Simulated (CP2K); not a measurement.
**C2H3BrSi (SMILES BrC1=C[SiH2]1): PM3**

What is the energy difference between two shapes of C2H3BrSi at PM3? 

The calculation is run with CP2K 2026.2.

3 further runs of the same task are left out: 1 that didn't finish, 2 set aside as unsound or not needed.

## (1) The system as given

C2H3BrSi has 7 atoms, charge 0, and is taken as a singlet. SMILES: `BrC1=C[SiH2]1`. Geometry: relaxed at GFN2-xTB.

Bond lengths: Br1–C2 1.904 Å, C2–C3 1.333 Å, C2–Si4 1.872 Å, C3–Si4 1.877 Å, C3–H5 1.074 Å, Si4–H6 1.453 Å, Si4–H7 1.454 Å. Some angles: Br1–C2–C3 134.6°, Br1–C2–Si4 156.0°, C3–C2–Si4 69.4°, C2–C3–Si4 69.0°, C2–Si4–C3 41.7°, C2–C3–H5 137.3°, Si4–C3–H5 153.7°, C2–Si4–H6 119.3°, C2–Si4–H7 119.3°, C3–Si4–H6 120.5°.

## (2) Energy and gradient at PM3

The input, molecule.xyz:

```xyz
7

Br    -1.433670    -2.351440     0.428710
C     -0.418280    -0.764550     0.155850
C      0.831210    -0.392590     0.433750
Si    -0.109050     0.988980    -0.421520
H      1.699240    -0.824730     0.896280
H     -0.652640     2.096720     0.346440
H      0.083180     1.247590    -1.839500
```

The input, gas.inp:

```
&GLOBAL
  PROJECT gas
  RUN_TYPE ENERGY_FORCE
  PRINT_LEVEL MEDIUM
&END

&FORCE_EVAL
  METHOD QUICKSTEP
  &DFT
    &QS
      METHOD PM3
      EPS_DEFAULT 1.0E-10
      &SE
        &COULOMB
          CUTOFF [angstrom] 50
          RC_RANGE [angstrom] 0
        &END
        &EXCHANGE
          CUTOFF [angstrom] 50
          RC_RANGE [angstrom] 0
        &END
      &END
    &END
    &POISSON
      PERIODIC NONE
      POISSON_SOLVER ANALYTIC
    &END
    &SCF
      SCF_GUESS ATOMIC
      EPS_SCF 1.0E-06
      MAX_SCF 150
      ADDED_MOS 4
      &DIAGONALIZATION
        ALGORITHM STANDARD
      &END
      &MIXING
        METHOD DIRECT_P_MIXING
        ALPHA 0.4
      &END
    &END
    &PRINT
      &MOMENTS
        PERIODIC F
        REFERENCE COM
        MAX_MOMENT 1
      &END
      &MO ON
        ENERGIES T
        OCCUPATION_NUMBERS T
        NDIGITS 6
        &EACH
          QS_SCF 0
        &END
        ADD_LAST NUMERIC
      &END
      &HIRSHFELD OFF
      &END
    &END
  &END
  &SUBSYS
    &CELL
      ABC 13.1 14.4 12.7
      PERIODIC NONE
    &END
    &TOPOLOGY
      COORD_FILE_NAME molecule.xyz
      COORD_FILE_FORMAT XYZ
      &CENTER_COORDINATES
      &END
    &END
  &END
  &PRINT
    &FORCES ON
    &END
  &END
&END
```

Command:

```sh
OMP_NUM_THREADS=1 cp2k.psmp gas.inp > gas.out
```

The log of the run:

```text
CP2K| version string:                                       CP2K version 2026.2
[...]
 GLOBAL| Method name                                                        CP2K
[...]
 GLOBAL| Run type                                                   ENERGY_FORCE
[...]
                             - Atoms:                                          7
[...]
                             - Spherical basis functions:                     19
[...]
 Number of electrons:                                                         22
[...]
     1 P_Mix/Diag. 0.40E+00    0.0     0.80074711       -21.9062255242 -2.19E+01
[...]
    18 DIIS/Diag.  0.52E-06    0.0     0.00000059       -25.9484292138 -5.68E-12
  *** SCF run converged in    18 steps ***
  Core-core repulsion energy [eV]:                           1003.52075853160250
  Core Hamiltonian energy [eV]:                             -1129.36204877207820
  Two-electron integral energy [eV]:                        -1160.50275514123155
  Electronic energy [eV]:                                   -1709.61342634269408
  Total energy [eV]:                                         -706.09266781109147
  Atomic reference energy [eV]:                               709.46675045449297
  Heat of formation [kcal/mol]:                                77.80820035166735
[...]
 SE_DIPOLE| Moment [Debye]         -0.79162565      -1.31757187       0.24477101
 SE_DIPOLE| Derivative [a.u.]       0.00000000       0.00000000       0.00000000
 ENERGY| Total FORCE_EVAL ( QS ) energy [hartree]            -25.948429213790178
 FORCES| Atomic forces [hartree/bohr]
 FORCES|   Atom     x               y               z               |f|
 FORCES|      1  1.40017153E-02  1.95455690E-02 -2.83370611E-03   2.42096508E-02
 FORCES|      2  1.92627797E-02  1.61369951E-02  2.02343253E-04   2.51296287E-02
 FORCES|      3 -3.80759615E-02 -2.24811711E-03 -1.19779958E-02   3.99788101E-02
 FORCES|      4  3.20691900E-03 -4.06037652E-02  1.67490261E-02   4.40395272E-02
 FORCES|      5  2.02677555E-03  1.18186539E-03  1.81222256E-04   2.35318220E-03
 FORCES|      6 -2.23306564E-03  5.32699195E-03  4.70334043E-03   7.44881445E-03
 FORCES|      7  1.81083752E-03  6.60460843E-04 -7.02423020E-03   7.28389669E-03
 FORCES| Sum     1.83880688E-16 -8.04911693E-16 -1.52655666E-16
 FORCES| Total atomic force                                       8.39642003E-16
[...]
```

Run time: 1.1 s. Hardware: 1 thread of Intel Xeon Platinum 8488C (Sapphire Rapids), shared host; peak memory 0.19 GiB.

## (3) The distorted shape at the same level

The input, molecule.xyz:

```xyz
7

Br    -1.377488    -2.420070     0.463419
C     -0.422210    -0.692955     0.243819
C      0.857975    -0.343924     0.384545
Si    -0.057556     0.904817    -0.436354
H      1.703908    -0.819717     0.906020
H     -0.583323     2.071265     0.305690
H      0.049541     1.213206    -1.807039
```

The input, run.inp:

```
&GLOBAL
    PROJECT run
    RUN_TYPE ENERGY_FORCE
    PRINT_LEVEL MEDIUM
&END

&FORCE_EVAL
    METHOD QUICKSTEP
    &DFT
        &QS
            METHOD PM3
            EPS_DEFAULT 1.0E-10
            &SE
                &COULOMB
                    CUTOFF [angstrom] 50
                    RC_RANGE [angstrom] 0
                &END
                &EXCHANGE
                    CUTOFF [angstrom] 50
                    RC_RANGE [angstrom] 0
                &END
            &END
        &END
        &POISSON
            PERIODIC NONE
            POISSON_SOLVER ANALYTIC
        &END
        # self-consistent field
        &SCF
            SCF_GUESS ATOMIC
            EPS_SCF 1.0E-06
            MAX_SCF 150
            ADDED_MOS 4
            &DIAGONALIZATION
                ALGORITHM STANDARD
            &END
            &MIXING
                METHOD DIRECT_P_MIXING
                ALPHA 0.4
            &END
        &END
        # extra output
        &PRINT
            &MOMENTS
                PERIODIC F
                REFERENCE COM
                MAX_MOMENT 1
            &END
            &MO ON
                ENERGIES T
                OCCUPATION_NUMBERS T
                NDIGITS 6
                &EACH
                    QS_SCF 0
                &END
                ADD_LAST NUMERIC
            &END
            &HIRSHFELD OFF
            &END
        &END
    &END
    # atoms, cell and kinds
    &SUBSYS
        &CELL
            ABC 13.1 14.5 12.7
            PERIODIC NONE
        &END
        &TOPOLOGY
            COORD_FILE_NAME molecule.xyz
            COORD_FILE_FORMAT XYZ
            &CENTER_COORDINATES
            &END
        &END
    &END
    &PRINT
        &FORCES ON
        &END
    &END
&END
```

Command:

```sh
OMP_NUM_THREADS=1 cp2k.psmp -i run.inp -o run.out
```

The log of the run:

```text
CP2K| version string:                                       CP2K version 2026.2
[...]
 GLOBAL| Method name                                                        CP2K
[...]
 GLOBAL| Run type                                                   ENERGY_FORCE
[...]
                             - Atoms:                                          7
[...]
                             - Spherical basis functions:                     19
[...]
 Number of electrons:                                                         22
[...]
     1 P_Mix/Diag. 0.40E+00    0.0     0.82894503       -21.8945499828 -2.19E+01
[...]
    20 DIIS/Diag.  0.61E-07    0.0     0.00000046       -25.9414994896 -1.92E-12
  *** SCF run converged in    20 steps ***
  Core-core repulsion energy [eV]:                           1002.70528682221936
  Core Hamiltonian energy [eV]:                             -1131.05267726099510
  Two-electron integral energy [eV]:                        -1155.11341997412342
  Electronic energy [eV]:                                   -1708.60938724805669
  Total energy [eV]:                                         -705.90410042583744
  Atomic reference energy [eV]:                               709.46675045449297
  Heat of formation [kcal/mol]:                                82.15666790338355
[...]
 SE_DIPOLE| Moment [Debye]         -0.95388649      -1.23825529       0.39503558
 SE_DIPOLE| Derivative [a.u.]       0.00000000       0.00000000       0.00000000
 ENERGY| Total FORCE_EVAL ( QS ) energy [hartree]            -25.941499489587954
 FORCES| Atomic forces [hartree/bohr]
 FORCES|   Atom     x               y               z               |f|
 FORCES|      1  2.24051423E-02  4.10482718E-02 -1.15575651E-03   4.67791277E-02
 FORCES|      2  5.92231120E-03 -3.03948262E-02 -8.44126080E-03   3.20963255E-02
 FORCES|      3 -1.00317831E-02 -2.98948342E-02  2.54937843E-02   4.05496094E-02
 FORCES|      4 -1.42390052E-02  8.10072665E-03  1.10837757E-02   1.97793106E-02
 FORCES|      5 -7.19712437E-03  8.12208098E-03 -1.22681976E-02   1.63791169E-02
 FORCES|      6  3.57627329E-04  3.01169732E-03  3.18546317E-03   4.39833987E-03
 FORCES|      7  2.78283190E-03  6.88366031E-06 -1.78978082E-02   1.81128612E-02
 FORCES| Sum    -2.15105711E-16 -1.52655666E-16 -5.55111512E-17
 FORCES| Total atomic force                                       2.69547226E-16
[...]
```

Run time: 1.2 s. Hardware: 1 thread of Intel Xeon Platinum 8488C (Sapphire Rapids), shared host; peak memory 0.19 GiB.

## (4) Summary of results

Level: PM3.

| quantity | value |
| --- | --- |
| first shape: total energy | -25.94843 Eh |
| first shape: dipole moment | 1.56 D |
| first shape: HOMO energy | -9.54 eV |
| first shape: LUMO energy | -0.62 eV |
| first shape: HOMO–LUMO gap | 8.93 eV |
| first shape: heat of formation at this unrelaxed shape | 77.8 kcal/mol |
| first shape: largest force on an atom | 2.265 eV/Å |
| distorted shape: total energy | -25.94150 Eh |
| distorted shape: dipole moment | 1.61 D |
| distorted shape: HOMO energy | -9.66 eV |
| distorted shape: LUMO energy | -0.71 eV |
| distorted shape: HOMO–LUMO gap | 8.94 eV |
| distorted shape: heat of formation at this unrelaxed shape | 82.2 kcal/mol |
| distorted shape: largest force on an atom | 2.405 eV/Å |
| energy change with the atoms displaced | 0.189 eV |

**Reading.** With the atoms displaced the energy rises by 0.19 eV (4.3 kcal/mol). The first shape isn't relaxed at this level, so the change isn't measured from a minimum. The largest force (first shape) is 2.26 eV/Å: the shape isn't a stationary point for this species at this level.
